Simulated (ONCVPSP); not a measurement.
**Cu: generating and testing an ONCV potential**

Do these settings give a usable potential? It is generated, then checked for transferability, scattering, ghosts and hardness.

Method: ONCVPSP 4.0.1.1 (patched build), PBEsol, scalar-relativistic.

### Step 1. The design

Typed settings, in words:

```json
{"element": "copper (Cu, Z = 29)", "type": "optimised norm-conserving Vanderbilt (ONCV)", "frozen core": "[Ne]", "valence charge": "19", "reference configuration": "3s2 3p6 3d10 4s1", "partial waves": "3s+4s: rc 0.95 bohr, ncon 4, nbas 8, qcut 14.7 1/bohr, 2 projectors; 3p: rc 0.75 bohr, ncon 3, nbas 6, qcut 12.4 1/bohr, 1 projector; 3d: rc 1.60 bohr, ncon 4, nbas 8, qcut 10.2 1/bohr, 1 projector; f scattering state at 0.36 Ha: rc 1.55 bohr, ncon 4, nbas 7, qcut 6.7 1/bohr, 3 projectors, debl 0.5 Ha", "local potential": "polynomial inside 0.65 bohr (lpopt 5, dvloc0 0 Ha)", "core correction": "not asked for"}
```

The nodes and maxima of the atom's own shells, from an earlier all-electron run, set the scale for the radii.

All-electron outer shells of the reference configuration (PBEsol, scalar-relativistic, ld1.x):

```tsv
shell	level (eV)	outermost node (bohr)	outermost maximum (bohr)
2p	-916.42	–	0.16
3s	-114.40	0.29	0.61
3p	-72.00	0.26	0.62
3d	-5.06	–	0.60
4s	-4.61	0.89	2.27
4p	-0.64	0.98	3.56
```

### Step 2. Generating the potential

File Cu.dat:

```
# ATOM AND REFERENCE CONFIGURATION
# atsym  z   nc   nv     iexc    psfile
  Cu 29.00    3    4  -116133      upf
#
#   n    l    f
    1    0    2.00
    2    0    2.00
    2    1    6.00
    3    0    2.00
    3    1    6.00
    3    2   10.00
    4    0    1.00
#
# PSEUDOPOTENTIAL AND OPTIMIZATION
# lmax
    3
#
#   l,   rc,      ep,       ncon, nbas, qcut
    0    0.95    0.00    4    8   14.70
    1    0.75    0.00    3    6   12.40
    2    1.60    0.00    4    8   10.20
    3    1.55    0.36    4    7    6.70
#
# LOCAL POTENTIAL
# lloc, lpopt,  rc(5),   dvloc0
    4    5    0.65    0.00
#
# VANDERBILT-KLEINMAN-BYLANDER PROJECTORs
# l, nproj, debl
    0    2    3.70
    1    1    3.50
    2    1    0.40
    3    3    0.50
#
# MODEL CORE CHARGE
# icmod, fcfact, rcfact
    0    0.00    0.00
#
# LOG DERIVATIVE ANALYSIS
# epsh1, epsh2, depsh
   -6.00    5.00    0.04
#
# OUTPUT GRID
# rlmax, drl
    6.00    0.01
#
# TEST CONFIGURATIONS
# ncnf
    4
# nvcnf
#   n    l    f
    4
    3    0    2.00
    3    1    6.00
    3    2   10.00
    4    0    0.00
#
    4
    3    0    2.00
    3    1    6.00
    3    2    9.00
    4    0    0.00
#
    4
    3    0    2.00
    3    1    6.00
    3    2    8.00
    4    0    0.00
#
    5
    3    0    2.00
    3    1    6.00
    3    2   10.00
    4    0    0.00
    4    1    1.00
#
```

On the command line:

```console
$ oncvpsp.x < Cu.dat > Cu.out
```

The output, Cu.out (without the consistency checks and plot data):

```text
ONCVPSP  (Optimized Norm-Conservinng Vanderbilt PSeudopotential)
scalar-relativistic version 4.0.1.1, modified

#   n    l    f        energy (Ha)
    1    0    2.00    -3.2497347E+02
    2    0    2.00    -3.9007500E+01
    2    1    6.00    -3.3677990E+01
    3    0    2.00    -4.2042910E+00
    3    1    6.00    -2.6459231E+00
    3    2   10.00    -1.8594224E-01
    4    0    1.00    -1.6936025E-01

Reference configufation results
  iterations    41
  all-electron total energy (Ha)   -1.65349048D+03

Begin loop to  construct optimized pseudo wave functions
and semi-local pseudopoentials for all angular momenta

Calculating optimized projector #   1

 for l=   0

    Fraction of norm inside rc  0.826222
    Optimizing pswf for qcut=  14.72 a_B^-1,  ecut= 108.36 Ha
    Residual kinetic energy error=  1.64D-07 Ha

    Energy error per electron        Cutoff
         Ha          eV             Ha
         0.01000     0.27211       56.82
         0.00100     0.02721       71.65
         0.00010     0.00272       83.82
         0.00001     0.00027       93.72

Calculating optimized projector #   2

 for l=   0

    Fraction of norm inside rc  0.022402
    Optimizing pswf for qcut=  14.72 a_B^-1,  ecut= 108.36 Ha
    Residual kinetic energy error=  2.77D-08 Ha

    Energy error per electron        Cutoff
         Ha          eV             Ha
         0.01000     0.27211       36.09
         0.00100     0.02721       56.70
         0.00010     0.00272       72.82
         0.00001     0.00027       85.29

Calculating optimized projector #   1

 for l=   1

    Fraction of norm inside rc  0.560681
    Optimizing pswf for qcut=  12.41 a_B^-1,  ecut=  77.02 Ha
    Residual kinetic energy error=  2.17D-04 Ha

    Energy error per electron        Cutoff
         Ha          eV             Ha
         0.01000     0.27211       33.50
         0.00100     0.02721       48.20
         0.00010     0.00272      127.17
         0.00001     0.00027      291.00

Calculating optimized projector #   1

 for l=   2

    Fraction of norm inside rc  0.843075
    Optimizing pswf for qcut=  10.21 a_B^-1,  ecut=  52.08 Ha
    Residual kinetic energy error=  9.38D-06 Ha

    Energy error per electron        Cutoff
         Ha          eV             Ha
         0.01000     0.27211       34.85
         0.00100     0.02721       40.94
         0.00010     0.00272       45.92
         0.00001     0.00027       53.97

   Wellstate for l =  3  n =  4
     eigenvalue =   0.3600
     asymptotic potential =   0.8600
     half-point radius =  8.9119

   Wellstate for l =  3  n =  5
     eigenvalue =   0.8600
     asymptotic potential =   1.3600
     half-point radius =  7.4081

   Wellstate for l =  3  n =  6
     eigenvalue =   1.3600
     asymptotic potential =   1.8600
     half-point radius =  7.3102

Calculating optimized projector #   1

 for l=   3

    Fraction of norm inside rc  0.000374
    Optimizing pswf for qcut=   6.69 a_B^-1,  ecut=  22.40 Ha
    Residual kinetic energy error=  4.16D-07 Ha

    Energy error per electron        Cutoff
         Ha          eV             Ha
         0.01000     0.27211        0.85
         0.00100     0.02721        1.63
         0.00010     0.00272        4.77
         0.00001     0.00027       12.02

Calculating optimized projector #   2

 for l=   3

    Fraction of norm inside rc  0.004629
    Optimizing pswf for qcut=   6.69 a_B^-1,  ecut=  22.40 Ha
    Residual kinetic energy error=  6.96D-06 Ha

    Energy error per electron        Cutoff
         Ha          eV             Ha
         0.01000     0.27211        2.23
         0.00100     0.02721        6.13
         0.00010     0.00272       14.10
         0.00001     0.00027       21.30

Calculating optimized projector #   3

 for l=   3

    Fraction of norm inside rc  0.013508
    Optimizing pswf for qcut=   6.69 a_B^-1,  ecut=  22.40 Ha
    Residual kinetic energy error=  3.47D-05 Ha

    Energy error per electron        Cutoff
         Ha          eV             Ha
         0.01000     0.27211        4.08
         0.00100     0.02721       10.92
         0.00010     0.00272       19.17
         0.00001     0.00027       26.12

Construct Vanderbilt / Kleinmman-Bylander projectors

B matrix Hermiticity error, ll=   0
   1   2    4.4665E-04

  Orthonormal projector coefficients  3.3236E+01  3.7036E+00

B matrix Hermiticity error, ll=   3
   1   2    6.2733E-08
   1   3   -2.4298E-07
   2   3    4.8038E-07

  Orthonormal projector coefficients -6.5200E+01 -1.4743E+01 -4.3918E+00

Pseudoatom total energy -187.874929

Diagnostic tests using Vanderbilt-Kleinman-Bylander pseudopotentials
  1 or more projectors used as specified by nproj input data

   l    rcore       rmatch      e in        delta e   norm test  slope test

   0   0.9503571   0.9792120  -4.2042910  -0.0000179   1.0002312   1.0002495
   0   0.9503571   0.9792120  -0.1693602   0.0000094   1.0001185   1.0000968

   1   0.7526024   0.7754530  -2.6459231  -0.0000255   0.9999972   1.0001261

   2   1.6088262   1.6576736  -0.1859422  -0.0000015   0.9999988   1.0000059

   3   1.5521055   1.5992308   0.3600000   0.0000223   1.0000370   1.0000370
   3   1.5521055   1.5992308   0.8600000   0.0000308   1.0000488   1.0000488
   3   1.5521055   1.5992308   1.3600000   0.0000404   1.0000637   1.0000637

 Testing for bound ghosts
   n   l    E NL Schr. Eq   E Basis Diag.   E Cutoff

   1   0       -4.204309       -4.204198    291.07
   2   0       -0.169351        0.378567    291.07

   2   1       -2.645949       -2.636816    173.54

   3   2       -0.185944       -0.184177     99.87

       3                      -11.927211    159.26  WARNING - GHOST(-)

 Testing for highly-localized positive-energy ghosts
       l    <radius>/rc     E Basis Diag.   E Cutoff

       0        0.816158       27.428590    291.07  WARNING - GHOST(+)

Test configuration 0

   n   l     f        eae           eps        diff
   1   0  2.0000 -324.97347039
   2   0  2.0000  -39.00749990
   2   1  6.0000  -33.67798976
   3   0  2.0000   -4.20429104   -4.20430893   -1.79D-05
   3   1  6.0000   -2.64592314   -2.64594859   -2.55D-05
   3   2 10.0000   -0.18594224   -0.18594374   -1.50D-06
   4   0  1.0000   -0.16936025   -0.16935088    9.37D-06

    Total energies and differences
      AE_ref= -1.65349048D+03  AE_tst= -1.65349048D+03  dif=  0.00D+00
      PS_ref= -1.87874929D+02  PS_tst= -1.87874929D+02  dif=  1.55D-11
      PSP excitation error= -1.55D-11

Test configuration 1

   n   l     f        eae           eps        diff
   1   0  2.0000 -325.28907822
   2   0  2.0000  -39.31314948
   2   1  6.0000  -33.98450218
   3   0  2.0000   -4.51954537   -4.51849985    1.05D-03
   3   1  6.0000   -2.96243084   -2.96123476    1.20D-03
   3   2 10.0000   -0.50135177   -0.50175067   -3.99D-04

    Total energies and differences
      AE_ref= -1.65349048D+03  AE_tst= -1.65319260D+03  dif=  2.98D-01
      PS_ref= -1.87874929D+02  PS_tst= -1.87577383D+02  dif=  2.98D-01
      PSP excitation error=  3.32D-04

Test configuration 2

   n   l     f        eae           eps        diff
   1   0  2.0000 -325.91458699
   2   0  2.0000  -39.95090070
   2   1  6.0000  -34.62084051
   3   0  2.0000   -5.14282741   -5.14652437   -3.70D-03
   3   1  6.0000   -3.58067272   -3.58428689   -3.61D-03
   3   2  9.0000   -1.08797326   -1.08890727   -9.34D-04

    Total energies and differences
      AE_ref= -1.65349048D+03  AE_tst= -1.65240935D+03  dif=  1.08D+00
      PS_ref= -1.87874929D+02  PS_tst= -1.86793107D+02  dif=  1.08D+00
      PSP excitation error= -6.89D-04

Test configuration 3

psatom: WARNING lschvkbb convergence error n,l,iter=   3   2   3
ea(ii),et,emin,emax -1.859437E-01 -2.045381E-01 -2.045381E-01 -2.045381E-01
run_config: WARNING for fully non-local PS atom, stg. 1
 WARNING no output for configuration 4

Test configuration 4

   n   l     f        eae           eps        diff
   1   0  2.0000 -325.05156589
   2   0  2.0000  -39.07983274
   2   1  6.0000  -33.75075676
   3   0  2.0000   -4.28271452   -4.28169062    1.02D-03
   3   1  6.0000   -2.72499099   -2.72388585    1.11D-03
   3   2 10.0000   -0.26382359   -0.26373515    8.84D-05
   4   1  1.0000   -0.06264015   -0.06264719   -7.03D-06

    Total energies and differences
      AE_ref= -1.65349048D+03  AE_tst= -1.65333717D+03  dif=  1.53D-01
      PS_ref= -1.87874929D+02  PS_tst= -1.87722042D+02  dif=  1.53D-01
      PSP excitation error=  4.22D-04
```

It took 4.7 s on 1 thread of Neoverse-V1, shared host.

Partial waves on a coarse radial grid (AE all-electron, PS pseudo):

```csv
r (bohr),3p AE,3p PS
0.080,-0.5408,0.0541
0.160,-0.5859,0.2065
0.240,-0.1381,0.4290
0.320,0.3990,0.6802
0.400,0.8259,0.9150
0.480,1.0939,1.0973
0.560,1.2199,1.2060
0.640,1.2410,1.2351
0.720,1.1943,1.1941
0.800,1.1083,1.1083
0.880,1.0031,1.0031
0.960,0.8920,0.8920
1.040,0.7830,0.7830
1.120,0.6806,0.6806
1.200,0.5873,0.5873
1.280,0.5038,0.5039
1.360,0.4303,0.4303
1.440,0.3662,0.3662
1.520,0.3107,0.3107
1.600,0.2630,0.2630
1.680,0.2221,0.2221
1.760,0.1873,0.1873
1.840,0.1578,0.1578
1.920,0.1327,0.1327
2.000,0.1116,0.1116
2.080,0.0937,0.0937
```

### Step 3. The configuration tests of the same run

1 test gave no usable energy difference (3s2 3p6 3d8 4s0).

Energies count from the reference configuration 3s2 3p6 3d10 4s1; the error is all-electron less pseudo.

```csv
valence configuration,charge,ΔE all-electron (eV),error AE − PS (meV)
3s2 3p6 3d10 4s0,+1,8.106,+9.0
3s2 3p6 3d9 4s0,+2,29.419,-19
3s2 3p6 3d10 4s0 4p1,0,4.172,+11
```

### Step 4. Scattering by logarithmic derivatives

Taken from the files of the generation run. The phase is arctan(r·R′/R) of the radial function R, unwrapped, with energies in Ha. A pole is an energy at which the radial function vanishes at the test radius. The pseudo phase is shifted by a multiple of π to meet the all-electron one at the reference energy. Levels narrower than the energy grid can be missing from the poles. The last column is the largest difference on the grid between −0.5 and +0.5 Ha.

```tsv
channel	radius (bohr)	reference (Ha)	poles AE	poles PS	window around the reference with phases within 0.05 rad (Ha)	largest difference near zero (rad)
s	0.96	-0.17	-1.51	-1.51	the whole range	0.000
p	0.76	-2.65	none	4.74	the whole range	0.003
d	1.63	-0.19	0.17	0.18	below 1.0	0.018
f	1.57	0.36	none	none	the whole range	0.000
```

Phases (rad) along the scan:

```csv
E (Ha),d AE,d PS,f AE,f PS
-5.96,1.361,1.361,1.378,1.378
-5.40,1.348,1.348,1.369,1.369
-4.84,1.334,1.334,1.359,1.359
-4.28,1.316,1.316,1.348,1.348
-3.72,1.293,1.294,1.335,1.335
-3.16,1.264,1.265,1.320,1.320
-2.60,1.223,1.225,1.301,1.301
-2.04,1.160,1.164,1.279,1.279
-1.48,1.046,1.053,1.250,1.250
-0.92,0.737,0.752,1.214,1.214
-0.36,-0.720,-0.715,1.164,1.164
0.20,-1.591,-1.583,1.092,1.092
0.76,-1.870,-1.837,0.982,0.982
1.32,-2.158,-2.055,0.792,0.792
1.88,-2.725,-2.398,0.433,0.433
2.44,-3.641,-3.055,-0.182,-0.182
3.00,-4.165,-3.783,-0.771,-0.771
3.56,-4.390,-4.169,-1.103,-1.103
4.12,-4.510,-4.359,-1.283,-1.283
4.68,-4.585,-4.467,-1.393,-1.393
```

### Step 5. Plane-wave cutoff and ghosts

From the same output: the cutoffs (Ha) at which the residual kinetic energy of the hardest occupied pseudo-wave falls to 1 and 0.1 mHa per electron are 72 Ha and 127 Ha.

The program's own ghost test: GHOST(-) flagged for f at -324.6 eV; GHOST(+) flagged for s at 746.4 eV.

Cutoff (Ha) at which the first wave of each channel reaches a given error (Ha per electron):

```csv
error,s,p,d,f
1.0e-02,56.8,33.5,34.8,0.8
3.2e-03,64.4,38.0,38.1,1.1
1.0e-03,71.7,48.2,40.9,1.6
3.2e-04,78.1,71.9,43.4,2.7
1.0e-04,83.8,127.2,45.9,4.8
3.2e-05,88.9,203.6,48.4,8.1
1.0e-05,93.7,291.0,54.0,12.0
```

### Step 6. Results

| quantity | value |
| --- | --- |
| cutoffs for 1 and 0.1 mHa per electron, occupied waves | 72 Ha and 127 Ha |
| bound ghosts | f at -324.56 eV |
| GHOST(+) flags | s at 746 eV |
| largest test error (AE − PS) | -19 meV, for 3s2 3p6 3d9 4s0 (1 test unsolved) |
| largest phase difference near zero energy, channels read | 0.018 rad |

A bound ghost (f) makes it unfit for use: electrons can fall into a state that the atom doesn't have. By total energies transferability is good where solved: the largest error is 19 meV on 29.4 eV, for 3s2 3p6 3d9 4s0. Atomic tests can pass in spite of a ghost, since they solve only for the levels asked. Of the tests 1 gave no usable energy difference, which is a warning in itself. It counts as very hard, with 72 Ha needed at the looser tolerance. At the looser tolerance the 3s wave is the slowest; 4s needs 57 Ha. Near zero energy the phases of the channels with partial waves agree within 0.018 rad. The program also flags highly localised states, GHOST(+) (s). These are tests on the free atom; a crystal test is still owed.
